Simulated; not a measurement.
**Manganese, beta-Sn type under PBEsol: structure, energy and stiffness**

The plan for manganese in the beta-Sn type structure: relax it, solve it on a dense k-mesh, then scale the cell to 7 volumes from 88 to 112 % of the relaxed one and try a fit of the equation of state. The start is antiferromagnetic (alternate layers). The k-meshes are 14×14×10 for the relaxation; 24×24×13 for the dense run; 17×17×9 for the volumes.

Program: an electronic-structure code. Level of theory: DFT PBEsol, plane waves (420 eV) with PAW, scalar-relativistic; the PAW data stem from PBE, with regenerated cores. These are calculated values, not measurements.

### 1 The structure to begin with

The structure is tetragonal, space group I4_1/amd (No. 141). Conventional cell: a = 4.488 Å, b = 4.488 Å, c = 2.450 Å, α = 90.00°, β = 90.00°, γ = 90.00°. Mn (site symmetry -4m2) is surrounded by 6 Mn at 2.33 to 2.45 Å.

Structure file:

```
CELL_PARAMETERS angstrom
-2.24386 2.24386 1.22515
2.24386 -2.24386 1.22515
2.24386 2.24386 -1.22515
ATOMIC_POSITIONS crystal
Mn 0.00000 0.00000 0.00000
Mn 0.75000 0.25000 0.50000
```

Starting moments (μB): +3, -3.

### 2 Geometry optimisation

input.yaml

```yaml
crystal:
  lattice:
    - [-2.2438589898, 2.2438589898, 1.2251470084]
    - [2.2438589898, -2.2438589898, 1.2251470084]
    - [2.2438589898, 2.2438589898, -1.2251470084]
  atoms:
    - { symbol: Mn, position: [0.0, 0.0, 0.0], spin: 3.0 }
    - { symbol: Mn, position: [0.75, 0.25, 0.5], spin: -3.0 }
hamiltonian:
  xc: pbesol
  pseudopotentials:
    kind: paw
    paw:
      Mn: "pseudopotentials/Mn.paw"
basis:
  ecutwfc: 420
  fft_grid_basis: typed
kpoints:
  mp_grid: { grid: [14, 14, 10], shift: [0, 0, 0] }
magnetization:
  spin_polarized: true
scf:
  occupations: { method: fermi_dirac, width: 0.05 }
relax:
  max_steps: 60
  f_tol: 0.01
  cell: {}
```

On the command line:

```console
$ dft run input.yaml --threads 2 --pin off --max-ram 5120MiB --backend cpu --events-out ev --progress --plain --runs-dir out
```

Log:

```text
Warning: <dir> the record states the generating functional pbe (its physics header spells it `PBE`), which answers neither for hamiltonian.xc's functional nor for the pbesol family's — results may be inconsistent (PPs are generated against a specific XC)
Warning: crystal.symmetry: narrowed to the stabiliser of the k-point mesh — unitary ops 8 → 2; excluded 6 operations that carry a point of the 14×14×10 mesh (shift [0, 0, 0]) off the mesh (the run samples exactly the mesh kpoints.mp_grid names, as under crystal.symmetry.detect: false, and its converged state has the mesh's symmetry, not the crystal's; ε∞, the Born charges and the force constants of a linear response (`dielectric:` by the response, `phonons.method: dfpt`) are averaged over those of the crystal's operations that the state keeps within a tolerance, where `mesh_tensors`, `unaveraged_element` or `gamma_mean_max_change_ev_ang2` stands beside them; a row that `dielectric.field_direction` solves alone is averaged likewise, with nothing beside; a Γ-centred mesh of equal divisions is mapped onto itself by every operation and keeps the whole group, as does a half-shifted one under kpoints.further_shifts: images)
Warning: RAYON_NUM_THREADS=2 ignored (pool sized by the plan → 2); use --threads N
Engine: dft, x86_64-unknown-linux-gnu
Pseudopotentials: kind: paw
Pseudopotential: Mn, paw, valence charge 15, recommended cutoff 420 eV (normal), <dir>
Functional definition: PBEsol
  exchange = pbesol_x
  correlation = pbesol_c
Crystal: 2 atoms, lattice volume = 24.674 Å³
Basis set: ecut = 420 eV, 485 PW (Γ), exchange–correlation on 48×48×48 points (8 copies of the dense FFT grid, shifted against one another)
Bands: 22, of which v1, the nominal top of the filled ones, is band 15 counted from 1 (14 counted from 0)
Symmetry: 2 space group operations
k-points: 534 of 1960 (time reversal used)
Non-local potential: Mn, projectors of the file, l = 0: 3, l = 1: 2, l = 2: 3, l = 3: 1
PAW form: soft (Blöchl's): semilocal exchange-correlation on the pseudo side does not see the compensation charge
PAW frozen core: Mn, regenerated for the run's functional, and the local potential with it (the file was generated under x = pbe(κ = 0.804, μ = 0.2195149727645171), c = pbe(β = 0.06672455060314922))
PAW one-centre angular grid: Mn, 590 points (default); XC on 64 Gauss nodes
Initial density: superposition of atomic densities (chi_scale 0.1, normalization cell)
Starting moments: Σ|m| = 6 μB on 2 of 2 sites
Initial wavefunctions: pseudopotential atomic-orbital guess
Functional: x = pbesol(κ = 0.804, μ = 0.12345679012345678), c = pbesol(β = 0.046)
SCF iter   1: F=—  HF=-7735.563153 eV  |F-HF|=—  |Δ(HF+E_count)|=         —  Δρ=6.26e-2 (↑6.26e-2 ↓6.26e-2)  dr2=2.02e0  dr2_m=2.35e-1  M=0.000 μB ∫|m|=5.146 μB  β_m=0.30  ethr=3.10e-3  ⟨swp⟩=3.7  Hψ=85301  notcnv=0  defer=1
Mixer restart at iter 1: flushing history
preconditioner: auto → none  [metal: Δε(μ)=0.003 eV  Ē_g=7.083 eV  σ=0.050 eV  W_gap=0.02  n_scr=8 (ndim 8)  ℏωp=28.0 eV  f_vac=0.000  D(μ)=2.31/eV (n_scr^D=36)  sad-step TF]
SCF iter   2: F=—  HF=-7734.906823 eV  |F-HF|=—  |Δ(HF+E_count)|=   6.56e-1  Δρ=2.54e-2 (↑2.54e-2 ↓2.54e-2)  dr2=2.67e-1  dr2_m=6.08e-2  M=-0.000 μB ∫|m|=5.216 μB  β_m=0.38  ethr=3.10e-3  ⟨swp⟩=3.3  Hψ=44801  notcnv=0  defer=1500
SCF iter   3: F=—  HF=-7735.358093 eV  |F-HF|=—  |Δ(HF+E_count)|=         —  Δρ=6.98e-2 (↑6.98e-2 ↓6.98e-2)  dr2=2.66e-1  dr2_m=1.01e0  M=0.000 μB ∫|m|=4.088 μB  β_m=1.00  ethr=8.90e-4  ⟨swp⟩=2.3  Hψ=34822  notcnv=0  defer=1500
Mixer restart at iter 3: flushing history
SCF iter   4: F=—  HF=-7737.058916 eV  |F-HF|=—  |Δ(HF+E_count)|=    1.70e0  Δρ=8.96e-2 (↑8.96e-2 ↓8.96e-2)  dr2=3.35e0  dr2_m=7.20e-1  M=0.000 μB ∫|m|=5.009 μB  β_m=0.38  ethr=1.67e-4  ⟨swp⟩=4.0  Hψ=62929  notcnv=0  defer=1452
SCF iter   5: F=—  HF=-7736.437478 eV  |F-HF|=—  |Δ(HF+E_count)|=   6.21e-1  Δρ=3.79e-2 (↑3.79e-2 ↓3.79e-2)  dr2=2.84e-1  dr2_m=2.08e-1  M=0.000 μB ∫|m|=3.938 μB  β_m=0.33  ethr=1.67e-4  ⟨swp⟩=4.6  Hψ=71790  notcnv=0  defer=653
SCF iter   6: F=—  HF=-7736.258782 eV  |F-HF|=—  |Δ(HF+E_count)|=   1.79e-1  Δρ=6.04e-3 (↑6.04e-3 ↓6.04e-3)  dr2=1.03e-2  dr2_m=5.44e-3  M=-0.000 μB ∫|m|=4.234 μB  β_m=0.67  ethr=1.67e-4  ⟨swp⟩=3.0  Hψ=56902  notcnv=0  defer=820
SCF iter   7: F=—  HF=-7736.304061 eV  |F-HF|=—  |Δ(HF+E_count)|=   4.53e-2  Δρ=3.32e-3 (↑3.31e-3 ↓3.32e-3)  dr2=2.89e-5  dr2_m=2.46e-3  M=0.000 μB ∫|m|=4.164 μB  β_m=0.56  ethr=3.43e-5  ⟨swp⟩=2.0  Hψ=38190  notcnv=0  defer=856
SCF iter   8: F=—  HF=-7736.304262 eV  |F-HF|=—  |Δ(HF+E_count)|=   2.01e-4  Δρ=3.22e-3 (↑3.22e-3 ↓3.21e-3)  dr2=5.33e-4  dr2_m=2.20e-3  M=-0.000 μB ∫|m|=4.146 μB  β_m=0.56  ethr=9.63e-8  ⟨swp⟩=2.2  Hψ=40831  notcnv=0  defer=856
SCF iter   9: F=—  HF=-7736.303743 eV  |F-HF|=—  |Δ(HF+E_count)|=   5.19e-4  Δρ=3.05e-4 (↑2.26e-4 ↓3.05e-4)  dr2=2.44e-5  dr2_m=5.80e-6  M=0.000 μB ∫|m|=4.134 μB  β_m=0.53  ethr=9.63e-8  ⟨swp⟩=2.2  Hψ=38611  notcnv=0  defer=856
SCF iter  10: F=—  HF=-7736.303772 eV  |F-HF|=—  |Δ(HF+E_count)|=   2.88e-5  Δρ=1.87e-4 (↑1.87e-4 ↓7.88e-5)  dr2=9.43e-6  dr2_m=1.58e-6  M=-0.000 μB ∫|m|=4.135 μB  β_m=0.56  ethr=8.13e-8  ⟨swp⟩=2.3  Hψ=32291  notcnv=0  defer=856
SCF iter  11: F=—  HF=-7736.303780 eV  |F-HF|=—  |Δ(HF+E_count)|=   7.70e-6  Δρ=1.72e-4 (↑7.79e-5 ↓1.72e-4)  dr2=1.31e-5  dr2_m=8.07e-7  M=0.000 μB ∫|m|=4.135 μB  β_m=0.56  ethr=3.14e-8  ⟨swp⟩=2.1  Hψ=32050  notcnv=0  defer=856
SCF iter  12: F=—  HF=-7736.303782 eV  |F-HF|=—  |Δ(HF+E_count)|=   2.59e-6  Δρ=1.44e-5 (↑1.44e-5 ↓8.13e-6)  dr2=7.07e-8  dr2_m=1.23e-8  M=-0.000 μB ∫|m|=4.135 μB  β_m=0.70  ethr=3.14e-8  ⟨swp⟩=2.3  Hψ=31970  notcnv=0  defer=856
SCF iter  13: F=-7736.303783 eV  HF=-7736.303783 eV  |F-HF|=7.94e-9  |Δ(HF+E_count)|=   1.91e-7  Δρ=4.72e-6 (↑4.72e-6 ↓4.62e-6)  dr2=1.07e-8  dr2_m=9.65e-10  M=0.000 μB ∫|m|=4.135 μB  ethr=2.36e-10  ⟨swp⟩=2.8  Hψ=79973  notcnv=0
SCF 1 converged in 13 iterations: F = -7736.303783 eV  dr2 = 1.07e-8
relax step   1: F+E_penalty+E_count = -7736.30378261 eV  Δ(F+E_penalty+E_count) = +0.000e0 eV  max|allowed force component| = 8.760e-5 eV/Å  Δτ_max = 0.0000 Å  P = -5.832 GPa  Ω = 24.674 Å³  (13 SCF iters, dr2 threshold 1.00e-7 eV, accepted)
[... from here on, the SCF cycles and remarks between the steps are left out ...]
relax step   2: F+E_penalty+E_count = -7736.32434143 eV  Δ(F+E_penalty+E_count) = -2.056e-2 eV  max|allowed force component| = 4.849e-4 eV/Å  Δτ_max = 0.0000 Å  P = -3.492 GPa  Ω = 24.194 Å³  energy of the carried Pulay correction = +1.216e-4 eV  (8 SCF iters, dr2 threshold 2.00e-7 eV, accepted)
relax step   3: F+E_penalty+E_count = -7736.33552758 eV  Δ(F+E_penalty+E_count) = -1.119e-2 eV  max|allowed force component| = 5.653e-4 eV/Å  Δτ_max = 0.0001 Å  P = +0.801 GPa  Ω = 23.498 Å³  energy of the carried Pulay correction = +3.022e-4 eV  (9 SCF iters, dr2 threshold 2.00e-7 eV, accepted)
relax step   4: F+E_penalty+E_count = -7736.33732566 eV  Δ(F+E_penalty+E_count) = -1.798e-3 eV  max|allowed force component| = 5.713e-4 eV/Å  Δτ_max = 0.0000 Å  P = +0.824 GPa  Ω = 23.491 Å³  energy of the carried Pulay correction = +3.038e-4 eV  (6 SCF iters, dr2 threshold 2.00e-7 eV, accepted)
relax step   5: F+E_penalty+E_count = -7736.41367877 eV  Δ(F+E_penalty+E_count) = -7.635e-2 eV  max|allowed force component| = 3.972e-3 eV/Å  Δτ_max = 0.0000 Å  P = -0.071 GPa  Ω = 23.296 Å³  energy of the carried Pulay correction = +3.545e-4 eV  (10 SCF iters, dr2 threshold 2.00e-7 eV, accepted)
relax step   6: F+E_penalty+E_count = -7736.57663520 eV  Δ(F+E_penalty+E_count) = -1.630e-1 eV  max|allowed force component| = 7.073e-3 eV/Å  Δτ_max = 0.0001 Å  P = -0.466 GPa  Ω = 22.788 Å³  energy of the carried Pulay correction = +4.902e-4 eV  (8 SCF iters, dr2 threshold 2.00e-7 eV, accepted)
relax step   7: F+E_penalty+E_count = -7736.80070776 eV  Δ(F+E_penalty+E_count) = -2.241e-1 eV  max|allowed force component| = 1.637e-4 eV/Å  Δτ_max = 0.0001 Å  P = -0.685 GPa  Ω = 22.159 Å³  energy of the carried Pulay correction = +6.623e-4 eV  (9 SCF iters, dr2 threshold 2.00e-7 eV, accepted)
relax step   8: F+E_penalty+E_count = -7737.04928863 eV  Δ(F+E_penalty+E_count) = -2.486e-1 eV  max|allowed force component| = 3.164e-3 eV/Å  Δτ_max = 0.0001 Å  P = -0.704 GPa  Ω = 21.428 Å³  energy of the carried Pulay correction = +8.686e-4 eV  (10 SCF iters, dr2 threshold 2.00e-7 eV, accepted)
relax step   9: F+E_penalty+E_count = -7737.18768713 eV  Δ(F+E_penalty+E_count) = -1.384e-1 eV  max|allowed force component| = 6.678e-4 eV/Å  Δτ_max = 0.0006 Å  P = +6.962 GPa  Ω = 20.590 Å³  energy of the carried Pulay correction = +1.113e-3 eV  (15 SCF iters, dr2 threshold 2.00e-7 eV, accepted)
relax step  10: F+E_penalty+E_count = -7737.23538953 eV  Δ(F+E_penalty+E_count) = -4.770e-2 eV  max|allowed force component| = 7.652e-4 eV/Å  Δτ_max = 0.0008 Å  P = -2.989 GPa  Ω = 20.997 Å³  energy of the carried Pulay correction = +9.923e-4 eV  (15 SCF iters, dr2 threshold 2.00e-7 eV, accepted)
relax step  11: F+E_penalty+E_count = -7737.24421099 eV  Δ(F+E_penalty+E_count) = -8.821e-3 eV  max|allowed force component| = 3.728e-4 eV/Å  Δτ_max = 0.0006 Å  P = +1.333 GPa  Ω = 20.641 Å³  energy of the carried Pulay correction = +1.097e-3 eV  (14 SCF iters, dr2 threshold 2.00e-7 eV, accepted)
relax step  12: F+E_penalty+E_count = -7737.24496013 eV  Δ(F+E_penalty+E_count) = -7.491e-4 eV  max|allowed force component| = 4.440e-5 eV/Å  Δτ_max = 0.0002 Å  P = -0.295 GPa  Ω = 20.770 Å³  energy of the carried Pulay correction = +1.059e-3 eV  (13 SCF iters, dr2 threshold 2.00e-7 eV, accepted)
relax step  13: F+E_penalty+E_count = -7737.24516676 eV  Δ(F+E_penalty+E_count) = -2.066e-4 eV  max|allowed force component| = 7.242e-4 eV/Å  Δτ_max = 0.0002 Å  P = -0.035 GPa  Ω = 20.746 Å³  energy of the carried Pulay correction = +1.066e-3 eV  (13 SCF iters, dr2 threshold 2.00e-7 eV, accepted)
relax step  14: F+E_penalty+E_count = -7737.24520073 eV  Δ(F+E_penalty+E_count) = -3.397e-5 eV  max|allowed force component| = 1.554e-3 eV/Å  Δτ_max = 0.0011 Å  P = +0.056 GPa  Ω = 20.740 Å³  energy of the carried Pulay correction = +1.068e-3 eV  (10 SCF iters, dr2 threshold 4.65e-8 eV, accepted)
relax step  15: F+E_penalty+E_count = -7737.24537645 eV  Δ(F+E_penalty+E_count) = -1.757e-4 eV  max|allowed force component| = 5.659e-3 eV/Å  Δτ_max = 0.0032 Å  P = -0.158 GPa  Ω = 20.746 Å³  energy of the carried Pulay correction = +1.066e-3 eV  (10 SCF iters, dr2 threshold 1.42e-7 eV, accepted)
relax step  16: F+E_penalty+E_count = -7737.24621840 eV  Δ(F+E_penalty+E_count) = -8.419e-4 eV  max|allowed force component| = 1.099e-2 eV/Å  Δτ_max = 0.0077 Å  P = +0.460 GPa  Ω = 20.720 Å³  energy of the carried Pulay correction = +1.074e-3 eV  (11 SCF iters, dr2 threshold 2.00e-7 eV, accepted)
relax step  17: F+E_penalty+E_count = -7737.25209054 eV  Δ(F+E_penalty+E_count) = -5.872e-3 eV  max|allowed force component| = 4.539e-2 eV/Å  Δτ_max = 0.0217 Å  P = -0.711 GPa  Ω = 20.729 Å³  energy of the carried Pulay correction = +1.072e-3 eV  (12 SCF iters, dr2 threshold 2.00e-7 eV, accepted)
relax step  18: F+E_penalty+E_count = -7737.26569540 eV  Δ(F+E_penalty+E_count) = -1.360e-2 eV  max|allowed force component| = 8.443e-2 eV/Å  Δτ_max = 0.0354 Å  P = +2.755 GPa  Ω = 20.570 Å³  energy of the carried Pulay correction = +1.120e-3 eV  (12 SCF iters, dr2 threshold 2.00e-7 eV, accepted)
relax step  19: F+E_penalty+E_count = -7737.29073362 eV  Δ(F+E_penalty+E_count) = -2.504e-2 eV  max|allowed force component| = 6.267e-2 eV/Å  Δτ_max = 0.0617 Å  P = +3.635 GPa  Ω = 20.376 Å³  energy of the carried Pulay correction = +1.179e-3 eV  (11 SCF iters, dr2 threshold 2.00e-7 eV, accepted)
relax step  20: F+E_penalty+E_count = -7737.31687747 eV  Δ(F+E_penalty+E_count) = -2.614e-2 eV  max|allowed force component| = 2.722e-2 eV/Å  Δτ_max = 0.0349 Å  P = -2.794 GPa  Ω = 20.410 Å³  energy of the carried Pulay correction = +1.168e-3 eV  (12 SCF iters, dr2 threshold 2.00e-7 eV, accepted)
relax step  21: F+E_penalty+E_count = -7737.32079296 eV  Δ(F+E_penalty+E_count) = -3.915e-3 eV  max|allowed force component| = 1.795e-2 eV/Å  Δτ_max = 0.0360 Å  P = -0.696 GPa  Ω = 20.303 Å³  energy of the carried Pulay correction = +1.201e-3 eV  (12 SCF iters, dr2 threshold 2.00e-7 eV, accepted)
relax step  22: F+E_penalty+E_count = -7737.32486385 eV  Δ(F+E_penalty+E_count) = -4.071e-3 eV  max|allowed force component| = 1.799e-2 eV/Å  Δτ_max = 0.0319 Å  P = +0.313 GPa  Ω = 20.308 Å³  energy of the carried Pulay correction = +1.199e-3 eV  (11 SCF iters, dr2 threshold 2.00e-7 eV, accepted)
relax step  23: F+E_penalty+E_count = -7737.32522535 eV  Δ(F+E_penalty+E_count) = -3.615e-4 eV  max|allowed force component| = 6.845e-3 eV/Å  Δτ_max = 0.0073 Å  P = +0.105 GPa  Ω = 20.311 Å³  energy of the carried Pulay correction = +1.198e-3 eV  (9 SCF iters, dr2 threshold 2.00e-7 eV, accepted)
relax step  24: F+E_penalty+E_count = -7737.32526765 eV  Δ(F+E_penalty+E_count) = -4.230e-5 eV  max|allowed force component| = 2.343e-3 eV/Å  Δτ_max = 0.0013 Å  P = +0.052 GPa  Ω = 20.316 Å³  energy of the carried Pulay correction = +1.196e-3 eV  (8 SCF iters, dr2 threshold 2.00e-7 eV, accepted)
relax step  25: F+E_penalty+E_count = -7737.32526990 eV  Δ(F+E_penalty+E_count) = -2.251e-6 eV  max|allowed force component| = 4.220e-4 eV/Å  Δτ_max = 0.0008 Å  P = +0.015 GPa  Ω = 20.318 Å³  energy of the carried Pulay correction = +1.196e-3 eV  (8 SCF iters, dr2 threshold 1.61e-8 eV, accepted)
relax step  26: F+E_penalty+E_count = -7737.44313761 eV  Δ(F+E_penalty+E_count) = -1.179e-1 eV  max|allowed force component| = 2.772e-2 eV/Å  Δτ_max = 0.0000 Å  P = +6.769 GPa  Ω = 20.318 Å³  stress off target by 1.90e1 GPa  SCF on the basis re-selected at this cell (its energy is not comparable with the rows above)  (12 SCF iters)
relax step  27: F+E_penalty+E_count = -7737.51588283 eV  Δ(F+E_penalty+E_count) = -7.275e-2 eV  max|allowed force component| = 6.800e-2 eV/Å  Δτ_max = 0.0190 Å  P = +1.041 GPa  Ω = 20.605 Å³  energy of the carried Pulay correction = -8.946e-5 eV  (13 SCF iters, dr2 threshold 2.00e-7 eV, accepted)
relax step  28: F+E_penalty+E_count = -7737.54578189 eV  Δ(F+E_penalty+E_count) = -2.990e-2 eV  max|allowed force component| = 2.900e-2 eV/Å  Δτ_max = 0.0516 Å  P = +4.940 GPa  Ω = 20.312 Å³  energy of the carried Pulay correction = -2.349e-5 eV  (12 SCF iters, dr2 threshold 2.00e-7 eV, accepted)
relax step  29: F+E_penalty+E_count = -7737.55146192 eV  Δ(F+E_penalty+E_count) = -5.680e-3 eV  max|allowed force component| = 1.991e-3 eV/Å  Δτ_max = 0.0128 Å  P = +0.600 GPa  Ω = 20.585 Å³  energy of the carried Pulay correction = -9.566e-5 eV  (13 SCF iters, dr2 threshold 2.00e-7 eV, accepted)
relax step  30: F+E_penalty+E_count = -7737.55154698 eV  Δ(F+E_penalty+E_count) = -8.507e-5 eV  max|allowed force component| = 1.164e-4 eV/Å  Δτ_max = 0.0013 Å  P = -0.003 GPa  Ω = 20.625 Å³  energy of the carried Pulay correction = -1.066e-4 eV  (12 SCF iters, dr2 threshold 2.00e-7 eV, accepted)
relax step  31: F+E_penalty+E_count = -7737.55154782 eV  Δ(F+E_penalty+E_count) = -8.412e-7 eV  max|allowed force component| = 2.472e-5 eV/Å  Δτ_max = 0.0001 Å  P = +0.001 GPa  Ω = 20.624 Å³  energy of the carried Pulay correction = -1.066e-4 eV  (5 SCF iters, dr2 threshold 7.31e-9 eV, accepted)
relax step  32: F+E_penalty+E_count = -7737.55275057 eV  Δ(F+E_penalty+E_count) = -1.203e-3 eV  max|allowed force component| = 4.594e-5 eV/Å  Δτ_max = 0.0000 Å  P = +0.149 GPa  Ω = 20.624 Å³  stress off target by 3.87e-1 GPa  SCF on the basis re-selected at this cell (its energy is not comparable with the rows above)  (12 SCF iters)
relax step  33: F+E_penalty+E_count = -7737.55277330 eV  Δ(F+E_penalty+E_count) = -2.273e-5 eV  max|allowed force component| = 1.259e-4 eV/Å  Δτ_max = 0.0005 Å  P = +0.005 GPa  Ω = 20.634 Å³  energy of the carried Pulay correction = -2.266e-6 eV  (9 SCF iters, dr2 threshold 2.00e-7 eV, accepted)
relax step  34: F+E_penalty+E_count = -7737.55277592 eV  Δ(F+E_penalty+E_count) = -2.622e-6 eV  max|allowed force component| = 1.255e-4 eV/Å  Δτ_max = 0.0000 Å  P = +0.005 GPa  Ω = 20.634 Å³  stress off target by 2.15e-2 GPa  SCF on the basis re-selected at this cell (its energy is not comparable with the rows above)  (7 SCF iters)
basis re-selected at this cell: Δ(F+E_penalty+E_count) = -2.622e-6 eV, ΔP = -0.000 GPa vs the last step (what re-selecting the basis moved, of the pressure what is left beyond the Pulay correction that the steps carried, after the strain that the cell walked since its last selection, with what the two solves' SCF thresholds leave and, on support functions, any second-order correction that the steps lacked; it is no measure of the basis error at this ecutwfc). This SCF's stress stands 2.15e-2 GPa from its target on what of the cell is left free (relax.cell.stress_tol is 5.00e-2 GPa) and its largest allowed force component is 1.26e-4 eV/Å (relax.f_tol is 1.00e-2 eV/Å): within both
SCF converged after 7 iterations
Magnetization: -0.0000 μB (15.0000 up, 15.0000 down)
Absolute magnetization: 0.0000 μB (∫|ρ↑−ρ↓|, with the PAW one-centre terms)
Spin contamination: 0.0000 ħ² per cell (⟨S²⟩ above its minimum at these occupations)
Per-site moments (μB) at R_I (Å): [(1.7973590791800466e-6, 1.0046510803686153), (-1.797628695813568e-6, 1.0046510803686153)]
Free energy (F): -7737.552776 eV
Harris-Foulkes:  -7737.552776 eV  (|F-HF|=2.73e-12)
Internal energy: -7737.533039 eV  (E = F + TS)
E sigma→0 (E₀):  -7737.542907 eV
Entropy (-TS):   -0.019737 eV (-9.869 meV/atom)
Fermi energy:    21.016742 eV
--- Per-component energies (eV) ---
  E_band       = -288.490768
  E_kinetic    = 620.237938
  E_local      = -3038.000333  (includes V_loc(G=0)·N_el)
  E_nonlocal   = 474.801173
  E_hartree    = 1267.470803
  E_xc         = -231.546767
  E_vxc        = -297.931346  (∫ρ·V_xc dr)
  E_paw        = -2532.525710  (= ΣΔE_a)
  E_vpaw       = -582.539879  (= ΣTr[D̂ρ^β])
  E_aug_tail   = -0.000018  (compensation charges beyond the density's cutoff)
  E_ewald      = -4298.309425
  E_core_change = 0.339301  (= ΣΔE_core)
  E_smearing   = -0.019737  (= −TS)
  E_closure    = 0.000000  (closes the sum)
  Σ components = -7737.552776   (vs F -7737.552776, Δ=0.00e0)
--- Forces (eV/Å), atoms counted from 1 ---
  atom   1  Mn     0.00012552    -0.00012552     0.00000000
  atom   2  Mn    -0.00012552     0.00012552    -0.00000000
  max |Σ_I F_I| component: 3.56e-10 eV/Å
--- Stress (GPa, compression-positive) ---
        0.006726       0.006933       0.009167
        0.006933       0.006726       0.009167
        0.009167       0.009167       0.000231
  P = ⅓ Tr σ = 0.0046 GPa (0.046 kbar)
--- Relaxed structure (31 steps of the walk, 31 accepted, 3 SCFs on fresh bases) ---
  F+E_penalty+E_count = -7737.55277592 eV   max|allowed force component| = 1.255e-4 eV/Å   (the final SCF, on the basis selected at the relaxed cell)
  cell:  # Å, volume = 20.6340 Å³
    - [-1.354649850745075, 1.6478812632875384, 1.208102959172544]
    - [1.6478812632875384, -1.354649850745075, 1.208102959172544]
    - [2.7627771837308406, 2.7627771837308406, -0.6710490900336514]
  atoms:
    - { symbol: Mn, position: [0.041673705817566464, -0.041673705817566464, 0.0] }
    - { symbol: Mn, position: [0.7083262941824333, 0.2916737058175664, 0.49999999999999994] }
```

Wall time 13 min (2 threads of Intel Xeon 6975P-C (Granite Rapids), shared host); peak memory 0.89 GiB.

The walk, from the log:

| step | energy change (meV/atom) | largest force (eV/Å) | pressure (GPa) | volume (Å³/atom) |
| --- | --- | --- | --- | --- |
| 1 | 0.00 | 0.0001 | -5.83 | 12.337 |
| 3 | -15.87 | 0.0006 | 0.80 | 11.749 |
| 5 | -54.95 | 0.0040 | -0.07 | 11.648 |
| 7 | -248.46 | 0.0002 | -0.68 | 11.080 |
| 9 | -441.95 | 0.0007 | 6.96 | 10.295 |
| 11 | -470.21 | 0.0004 | 1.33 | 10.320 |
| 13 | -470.69 | 0.0007 | -0.03 | 10.373 |
| 15 | -470.80 | 0.0057 | -0.16 | 10.373 |
| 17 | -474.15 | 0.0454 | -0.71 | 10.365 |
| 19 | -493.48 | 0.0627 | 3.64 | 10.188 |
| 21 | -508.51 | 0.0179 | -0.70 | 10.152 |
| 23 | -510.72 | 0.0068 | 0.10 | 10.156 |
| 25 | -510.74 | 0.0004 | 0.02 | 10.159 |
| 27 | -606.05 | 0.0680 | 1.04 | 10.303 |
| 29 | -623.84 | 0.0020 | 0.60 | 10.293 |
| 31 | -623.88 | 0.0000 | 0.00 | 10.312 |
| 33 | -624.50 | 0.0001 | 0.00 | 10.317 |
| 34 | -624.50 | 0.0001 | 0.00 | 10.317 |

Steps that repeat a cell are solved on a basis chosen anew, so their changes of energy are no gain of the relaxation.

The cell of the run, before and after:

|  | before | after | change |
| --- | --- | --- | --- |
| a (Å) | 3.402 | 2.452 | -27.9 % |
| b (Å) | 3.402 | 2.452 | -27.9 % |
| c (Å) | 3.402 | 3.964 | +16.5 % |
| α (°) | 97.45 | 90.00 | -7.6 % |
| β (°) | 97.45 | 90.00 | -7.6 % |
| γ (°) | 137.78 | 120.00 | -12.9 % |
| volume (Å³/atom) | 12.337 | 10.317 | -16.4 % |
| shortest distance (Å) | 2.326 | 2.436 | +4.7 % |
| space group (spins left aside) | I4_1/amd | P6_3/mmc | changed |

(Part 1 of 2 ends here.)
